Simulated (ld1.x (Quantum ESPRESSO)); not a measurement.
# Pseudopotential generation for protactinium: PAW, PBE

Task: generate the file, and judge it by its errors in other configurations, its logarithmic derivatives, its ghosts and its cutoff.

Method: ld1.x (Quantum ESPRESSO) 7.5, PBE, scalar-relativistic.

## 1. Starting point

The settings as typed:

| Quantity | Value |
| --- | --- |
| element | protactinium (Pa, Z = 91) |
| type | PAW |
| frozen core | [Xe] 4f14 |
| valence charge | 23 |
| reference configuration | 5d10 5f2 6s2 6p6 6d1 7s2 7p0 |
| partial waves | 6s (bound): rcut 1.90, rcutus 2.15 bohr; 7s (bound): rcut 1.90, rcutus 2.15 bohr; 6p (bound): rcut 2.75, rcutus 3.05 bohr; 7p (bound, empty): rcut 2.75, rcutus 3.05 bohr; 5d (bound): rcut 1.20, rcutus 1.35 bohr; 6d (bound): rcut 1.20, rcutus 1.35 bohr; 5f (bound): rcut 1.50, rcutus 1.70 bohr; 5f channel at 2.4 Ry: rcut 1.50, rcutus 1.70 bohr |
| local potential | all-electron potential smoothed inside 1.30 bohr (lloc = -1) |
| core correction | Bessel-smoothed model core inside 0.95 bohr |
| augmentation charge | BG, radius 1.20 bohr |

An earlier all-electron run gives the scale for the radii.

All-electron outer shells of the reference configuration (PBE, scalar-relativistic, ld1.x):

| shell | level (eV) | outermost node (bohr) | outermost maximum (bohr) |
| --- | --- | --- | --- |
| 5s | -294.65 | 0.38 | 0.65 |
| 5p | -196.92 | 0.41 | 0.71 |
| 5d | -93.11 | 0.43 | 0.82 |
| 6s | -45.67 | 0.80 | 1.39 |
| 6p | -22.40 | 0.91 | 1.65 |
| 7s | -4.16 | 1.79 | 3.54 |
| 6d | -2.37 | 1.10 | 2.46 |
| 5f | -2.35 | 0.45 | 1.11 |
| 7p | -1.16 | 2.27 | 5.02 |

## 2. Generating the potential

Input file Pa.in:

```
 &input
   title='Pa', zed=91., rel=1, dft='PBE', iswitch=3,
   config='[Rn] 5f2 6d1 7s2 7p0',
   nld=4, rlderiv=3.30, eminld=-9.0, emaxld=5.0, deld=0.04
 /
 &inputp
   pseudotype=3, lpaw=.true., tm=.true., lloc=-1, rcloc=1.30,
   nlcc=.true., new_core_ps=.true., rcore=0.95,
   which_augfun='BG', rmatch_augfun=1.20,
   file_pseudopw='Pa.UPF', file_wfcaegen='ae.wfc', file_wfcncgen='nc.wfc', file_beta='beta', file_chi='chi', file_wfcusgen='us.wfc'
 /
8
6S  1  0   2.00   0.00  1.90  2.15  0.0
7S  2  0   2.00   0.00  1.90  2.15  0.0
6P  2  1   6.00   0.00  2.75  3.05  0.0
7P  3  1   0.00   0.00  2.75  3.05  0.0
5D  3  2  10.00   0.00  1.20  1.35  0.0
6D  4  2   1.00   0.00  1.20  1.35  0.0
5F  4  3   2.00   0.00  1.50  1.70  0.0
5F  4  3   0.00   2.40  1.50  1.70  0.0
 &test
   configts(1)='5d10 5f2 6s2 6p6 6d1 7s2 7p0'
 /
```

Command:

```sh
ld1.x < Pa.in > Pa.out
```

The output, Pa.out (without the banner and most projector matrices):

```text
     Program LD1 v.7.5
     --------------------------- All-electron run ----------------------------

     Pa
     scalar relativistic calculation

     atomic number is 91.00
     dft =PBE   lsd =0 sic =0 latt =0  beta=0.20 tr2=1.0E-14
     Exchange-correlation= PBE
                           (   1   4   3   4   0   0   0)
     mesh =1291 r(mesh) = 100.90107 a.u. xmin = -7.00 dx = 0.01250
     1 Ry =  13.60569312 eV, c = 137.03599908

     n l     nl                  e(Ry)          e(Ha)          e(eV)
     1 0     1S 1( 2.00)     -8309.3682     -4154.6841   -113054.7136
     2 0     2S 1( 2.00)     -1547.1086      -773.5543    -21049.4855
     2 1     2P 1( 6.00)     -1289.2158      -644.6079    -17540.6744
     3 0     3S 1( 2.00)      -389.0937      -194.5469     -5293.8897
     3 1     3P 1( 6.00)      -317.3391      -158.6695     -4317.6178
     4 0     4S 1( 2.00)       -98.3996       -49.1998     -1338.7954
     4 1     4P 1( 6.00)       -74.9632       -37.4816     -1019.9258
     3 2     3D 1(10.00)      -254.2546      -127.1273     -3459.3097
     5 0     5S 1( 2.00)       -21.6565       -10.8282      -294.6516
     5 1     5P 1( 6.00)       -14.4733        -7.2367      -196.9195
     4 2     4D 1(10.00)       -51.0837       -25.5419      -695.0297
     6 0     6S 1( 2.00)        -3.3570        -1.6785       -45.6739
     5 2     5D 1(10.00)        -6.8434        -3.4217       -93.1086
     4 3     4F 1(14.00)       -25.6422       -12.8211      -348.8803
     6 1     6P 1( 6.00)        -1.6463        -0.8231       -22.3986
     5 3     5F 1( 2.00)        -0.1726        -0.0863        -2.3489
     6 2     6D 1( 1.00)        -0.1739        -0.0869        -2.3655
     7 0     7S 1( 2.00)        -0.3059        -0.1529        -4.1615
     7 1     7P 1( 0.00)        -0.0856        -0.0428        -1.1643

     final scf error:  9.7E-15 reached in  32 iterations

     Etot =  -54411.832581 Ry,  -27205.916291 Ha, -740310.696359 eV

     Ekin =   63787.026326 Ry,   31893.513163 Ha,  867866.705417 eV
     Encl = -137565.747270 Ry,  -68782.873635 Ha,-1871677.341586 eV
     Eh   =   20292.241777 Ry,   10146.120889 Ha,  276090.014398 eV
     Exc  =    -925.353414 Ry,    -462.676707 Ha,  -12590.074588 eV

     normalization and overlap integrals

     s(1S/1S) =  1.000000  <r> =   0.0139  <r2> =    0.0003  r(max) =   0.0082
     s(2S/2S) =  1.000000  <r> =   0.0582  <r2> =    0.0040  r(max) =   0.0492
     s(2P/2P) =  1.000000  <r> =   0.0541  <r2> =    0.0036  r(max) =   0.0419
     s(3S/3S) =  1.000000  <r> =   0.1502  <r2> =    0.0258  r(max) =   0.1390
     s(3P/3P) =  1.000000  <r> =   0.1543  <r2> =    0.0276  r(max) =   0.1407
     s(4S/4S) =  1.000000  <r> =   0.3258  <r2> =    0.1197  r(max) =   0.3093
     s(4P/4P) =  1.000000  <r> =   0.3506  <r2> =    0.1395  r(max) =   0.3293
     s(3D/3D) =  1.000000  <r> =   0.1403  <r2> =    0.0230  r(max) =   0.1152
     s(5S/5S) =  1.000000  <r> =   0.6818  <r2> =    0.5194  r(max) =   0.6467
     s(5P/5P) =  1.000000  <r> =   0.7680  <r2> =    0.6617  r(max) =   0.7147
     s(4D/4D) =  1.000000  <r> =   0.3642  <r2> =    0.1526  r(max) =   0.3334
     s(6S/6S) =  1.000000  <r> =   1.5090  <r2> =    2.5431  r(max) =   1.3863
     s(5D/5D) =  1.000000  <r> =   0.9066  <r2> =    0.9337  r(max) =   0.8201
     s(4F/4F) =  1.000000  <r> =   0.3622  <r2> =    0.1539  r(max) =   0.2906
     s(6P/6P) =  1.000000  <r> =   1.8638  <r2> =    3.9117  r(max) =   1.6514
     s(5F/5F) =  1.000000  <r> =   1.6147  <r2> =    3.3747  r(max) =   1.1070
     s(6D/6D) =  1.000000  <r> =   3.3389  <r2> =   13.3847  r(max) =   2.4636
     s(7S/7S) =  1.000000  <r> =   4.1363  <r2> =   19.3408  r(max) =   3.5400
     s(7P/7P) =  1.000000  <r> =   6.1627  <r2> =   43.6164  r(max) =   5.0236

     ------------------------ End of All-electron run ------------------------

     --------------------- Generating PAW atomic setup --------------------

      Generating local potential from pseudized AE potential:
      Matching radius rcloc =   1.3000

      Local pseudo, rcloc= 1.302 Estimated cut-off energy=    14.65 Ry

      Computing core charge for nlcc:

       r > 0.95 : true rho core
      Core charge pseudized with two Bessel functions
      Integrated core pseudo-charge :  17.29
      Wfc-us  6S rcutus= 2.147  Estimated cut-off energy=    11.72 Ry
      Wfc-us  7S rcutus= 2.147  Estimated cut-off energy=    22.52 Ry
      Wfc-us  6P rcutus= 3.047  Estimated cut-off energy=     9.34 Ry
      Wfc-us  7P rcutus= 3.047  Estimated cut-off energy=    17.31 Ry
      Wfc-us  5D rcutus= 1.335  Estimated cut-off energy=    68.23 Ry
      Wfc-us  6D rcutus= 1.335  Estimated cut-off energy=   117.06 Ry
      Wfc-us  5F rcutus= 1.715  Estimated cut-off energy=    53.34 Ry
      Wfc-us  5F rcutus= 1.715  Estimated cut-off energy=    83.52 Ry

     Required augmentation: BG   radius:    1.200000
     Message from routine us2paw:
     WARNING: using Bloechl style augmentation functions is not a good idea, as analytical overlap are not implemented in pwscf: use BESSEL or GAUSS instead.
     Message from routine us2paw:
     WARNING: using Bloechl style augmentation functions is not a good idea, as analytical overlap are not implemented in pwscf: use BESSEL or GAUSS instead.
     Message from routine us2paw:
     WARNING: using Bloechl style augmentation functions is not a good idea, as analytical overlap are not implemented in pwscf: use BESSEL or GAUSS instead.
     Message from routine us2paw:
     WARNING: using Bloechl style augmentation functions is not a good idea, as analytical overlap are not implemented in pwscf: use BESSEL or GAUSS instead.
     [... 1 repeated line left out ...]
     WARNING: using Bloechl style augmentation functions is not a good idea, as analytical overlap are not implemented in pwscf: use BESSEL or GAUSS instead.
     [... 1 repeated line left out ...]
     WARNING: using Bloechl style augmentation functions is not a good idea, as analytical overlap are not implemented in pwscf: use BESSEL or GAUSS instead.
     [... 1 repeated line left out ...]
     WARNING: using Bloechl style augmentation functions is not a good idea, as analytical overlap are not implemented in pwscf: use BESSEL or GAUSS instead.
     [... 1 repeated line left out ...]
     WARNING: using Bloechl style augmentation functions is not a good idea, as analytical overlap are not implemented in pwscf: use BESSEL or GAUSS instead.
     [... 1 repeated line left out ...]
     WARNING: using Bloechl style augmentation functions is not a good idea, as analytical overlap are not implemented in pwscf: use BESSEL or GAUSS instead.
     [... 1 repeated line left out ...]
     WARNING: using Bloechl style augmentation functions is not a good idea, as analytical overlap are not implemented in pwscf: use BESSEL or GAUSS instead.
     [... 1 repeated line left out ...]
     WARNING: using Bloechl style augmentation functions is not a good idea, as analytical overlap are not implemented in pwscf: use BESSEL or GAUSS instead.
     [... 1 repeated line left out ...]
     WARNING: using Bloechl style augmentation functions is not a good idea, as analytical overlap are not implemented in pwscf: use BESSEL or GAUSS instead.
     [... 1 repeated line left out ...]
     WARNING: using Bloechl style augmentation functions is not a good idea, as analytical overlap are not implemented in pwscf: use BESSEL or GAUSS instead.
     [... 1 repeated line left out ...]
     WARNING: using Bloechl style augmentation functions is not a good idea, as analytical overlap are not implemented in pwscf: use BESSEL or GAUSS instead.
     [... 1 repeated line left out ...]
     WARNING: using Bloechl style augmentation functions is not a good idea, as analytical overlap are not implemented in pwscf: use BESSEL or GAUSS instead.
     [... 1 repeated line left out ...]
     WARNING: using Bloechl style augmentation functions is not a good idea, as analytical overlap are not implemented in pwscf: use BESSEL or GAUSS instead.
     [... 1 repeated line left out ...]
     WARNING: using Bloechl style augmentation functions is not a good idea, as analytical overlap are not implemented in pwscf: use BESSEL or GAUSS instead.
     [... 1 repeated line left out ...]
     WARNING: using Bloechl style augmentation functions is not a good idea, as analytical overlap are not implemented in pwscf: use BESSEL or GAUSS instead.
     [... 1 repeated line left out ...]
     WARNING: using Bloechl style augmentation functions is not a good idea, as analytical overlap are not implemented in pwscf: use BESSEL or GAUSS instead.
     [... 1 repeated line left out ...]
     WARNING: using Bloechl style augmentation functions is not a good idea, as analytical overlap are not implemented in pwscf: use BESSEL or GAUSS instead.
     [... 1 repeated line left out ...]
     WARNING: using Bloechl style augmentation functions is not a good idea, as analytical overlap are not implemented in pwscf: use BESSEL or GAUSS instead.
     [... 1 repeated line left out ...]
     WARNING: using Bloechl style augmentation functions is not a good idea, as analytical overlap are not implemented in pwscf: use BESSEL or GAUSS instead.
     [... 1 repeated line left out ...]
     WARNING: using Bloechl style augmentation functions is not a good idea, as analytical overlap are not implemented in pwscf: use BESSEL or GAUSS instead.
     [... 1 repeated line left out ...]
     WARNING: using Bloechl style augmentation functions is not a good idea, as analytical overlap are not implemented in pwscf: use BESSEL or GAUSS instead.
     [... 1 repeated line left out ...]
     WARNING: using Bloechl style augmentation functions is not a good idea, as analytical overlap are not implemented in pwscf: use BESSEL or GAUSS instead.
     [... 1 repeated line left out ...]
     WARNING: using Bloechl style augmentation functions is not a good idea, as analytical overlap are not implemented in pwscf: use BESSEL or GAUSS instead.
     [... 1 repeated line left out ...]
     WARNING: using Bloechl style augmentation functions is not a good idea, as analytical overlap are not implemented in pwscf: use BESSEL or GAUSS instead.
     [... 1 repeated line left out ...]
     WARNING: using Bloechl style augmentation functions is not a good idea, as analytical overlap are not implemented in pwscf: use BESSEL or GAUSS instead.
     [... 1 repeated line left out ...]
     WARNING: using Bloechl style augmentation functions is not a good idea, as analytical overlap are not implemented in pwscf: use BESSEL or GAUSS instead.
     Gaussians generated with zeta:    22.960069

     Estimated PAW energy =-1273.103450 Ryd

     The PAW screened D coefficients
    24.06339     8.80457     0.00000     0.00000     0.00000     0.00000
     0.00000     0.00000
     8.80457     3.28038     0.00000     0.00000     0.00000     0.00000
     0.00000     0.00000
     0.00000     0.00000     1.82413     2.10536     0.00000     0.00000
     0.00000     0.00000
     0.00000     0.00000     2.10536     1.60364     0.00000     0.00000
     0.00000     0.00000
     0.00000     0.00000     0.00000     0.00000    -1.87538     0.55099
     0.00000     0.00000
     0.00000     0.00000     0.00000     0.00000     0.55099    -0.05667
     0.00000     0.00000
     0.00000     0.00000     0.00000     0.00000     0.00000     0.00000
    -0.46136    -0.11324
     0.00000     0.00000     0.00000     0.00000     0.00000     0.00000
    -0.11324    -0.27453

     The PAW descreened D coefficients (US)
   -22.86239    -7.46487     0.00000     0.00000     0.00000     0.00000
     0.00000     0.00000
    -7.46487    -2.60738     0.00000     0.00000     0.00000     0.00000
     0.00000     0.00000
     0.00000     0.00000     7.69387    -8.03161     0.00000     0.00000
     0.00000     0.00000
     0.00000     0.00000    -8.03161    -7.50603     0.00000     0.00000
     0.00000     0.00000
     0.00000     0.00000     0.00000     0.00000     5.02235    -2.86796
     0.00000     0.00000
     0.00000     0.00000     0.00000     0.00000    -2.86796    -3.17224
     0.00000     0.00000
     0.00000     0.00000     0.00000     0.00000     0.00000     0.00000
     8.59342     4.76270
     0.00000     0.00000     0.00000     0.00000     0.00000     0.00000
     4.76270     1.59432

     ------------------- End of pseudopotential generation -------------------

     [... the all-electron block is printed once more ...]


     Computing logarithmic derivative in   3.30491
     Computing logarithmic derivative in   3.30491
     Computing the partial wave expansion
     R is outside the sphere for l=    0 j= 0.00
     R is outside the sphere for l=    0 j= 0.00
     R is outside the sphere for l=    1 j= 0.00
     R is outside the sphere for l=    1 j= 0.00
     R is outside the sphere for l=    2 j= 0.00
     R is outside the sphere for l=    2 j= 0.00
     R is outside the sphere for l=    3 j= 0.00
     R is outside the sphere for l=    3 j= 0.00

     ---------------------- Testing the pseudopotential ----------------------

     Pa
     scalar relativistic calculation

     atomic number is 91.00   valence charge is 23.00
     dft = SLA  PW   PBX  PBC   lsd =0 sic =0 latt =0  beta=0.20 tr2=1.0E-14
     mesh =1291 r(mesh) = 100.90107 xmin = -7.00 dx = 0.01250

     n l     nl             e AE (Ry)        e PS (Ry)    De AE-PS (Ry)
     3 2     5D   1(10.00)       -6.84335       -6.84316       -0.00019
     4 3     5F   1( 2.00)       -0.17264       -0.17255       -0.00010
     1 0     6S   1( 2.00)       -3.35697       -3.35688       -0.00009
     2 1     6P   1( 6.00)       -1.64627       -1.64621       -0.00006
     4 2     6D   1( 1.00)       -0.17386       -0.17382       -0.00004
     2 0     7S   1( 2.00)       -0.30586       -0.30586       -0.00001
     3 1     7P   1( 0.00)       -0.08557       -0.08558        0.00000

     eps = 2.1E-15  iter = 15

     Etot =  -54411.832581 Ry,  -27205.916291 Ha, -740310.696359 eV
     Etotps = -1273.103465 Ry,    -636.551732 Ha,  -17321.455054 eV

     Ekin =     689.181181 Ry,     344.590590 Ha,    9376.787653 eV
     Encl =   -1353.644018 Ry,    -676.822009 Ha,  -18417.265112 eV
     Ehrt =     316.713435 Ry,     158.356718 Ha,    4309.105810 eV
     Ecxc =    -925.354062 Ry,    -462.677031 Ha,  -12590.083404 eV
     (Ecc =     -50.226564 Ry,     -25.113282 Ha,    -683.367218 eV)

     ---------------------- End of pseudopotential test ----------------------
```

It took 2 s on 1 thread of Neoverse-V2, shared host. This counts the later configuration tests of the new file too.

Partial waves on a coarse radial grid (AE all-electron, PS pseudo):

```
r (bohr)    5f AE   5f PS    6d AE    6d PS
   0.152  -0.2851  0.0011  -0.0131  -0.0233
   0.305  -0.3419  0.0162   0.1553  -0.1518
   0.458   0.0239  0.0719  -0.0571  -0.3543
   0.610   0.4004  0.1865  -0.2324  -0.4854
   0.762   0.6546  0.3532  -0.2555  -0.4434
   0.915   0.7868  0.5378  -0.1685  -0.2610
   1.068   0.8317  0.6896  -0.0326  -0.0537
   1.220   0.8240  0.7715   0.1102   0.1096
   1.372   0.7876  0.7794   0.2399   0.2399
   1.525   0.7362  0.7372   0.3489   0.3489
   1.678   0.6785  0.6785   0.4341   0.4341
   1.830   0.6199  0.6199   0.4969   0.4969
   1.982   0.5631  0.5631   0.5405   0.5405
   2.135   0.5093  0.5093   0.5686   0.5686
   2.288   0.4598  0.4598   0.5839   0.5839
   2.440   0.4150  0.4150   0.5893   0.5893
   2.592   0.3747  0.3747   0.5872   0.5872
   2.745   0.3384  0.3384   0.5795   0.5795
   2.898   0.3059  0.3059   0.5678   0.5678
   3.050   0.2772  0.2772   0.5532   0.5532
   3.202   0.2517  0.2517   0.5366   0.5366
   3.355   0.2287  0.2287   0.5185   0.5185
   3.508   0.2082  0.2082   0.4994   0.4994
   3.660   0.1899  0.1899   0.4800   0.4800
   3.812   0.1735  0.1735   0.4602   0.4602
   3.965   0.1586  0.1586   0.4402   0.4402
```

[end of part 1 of 2]
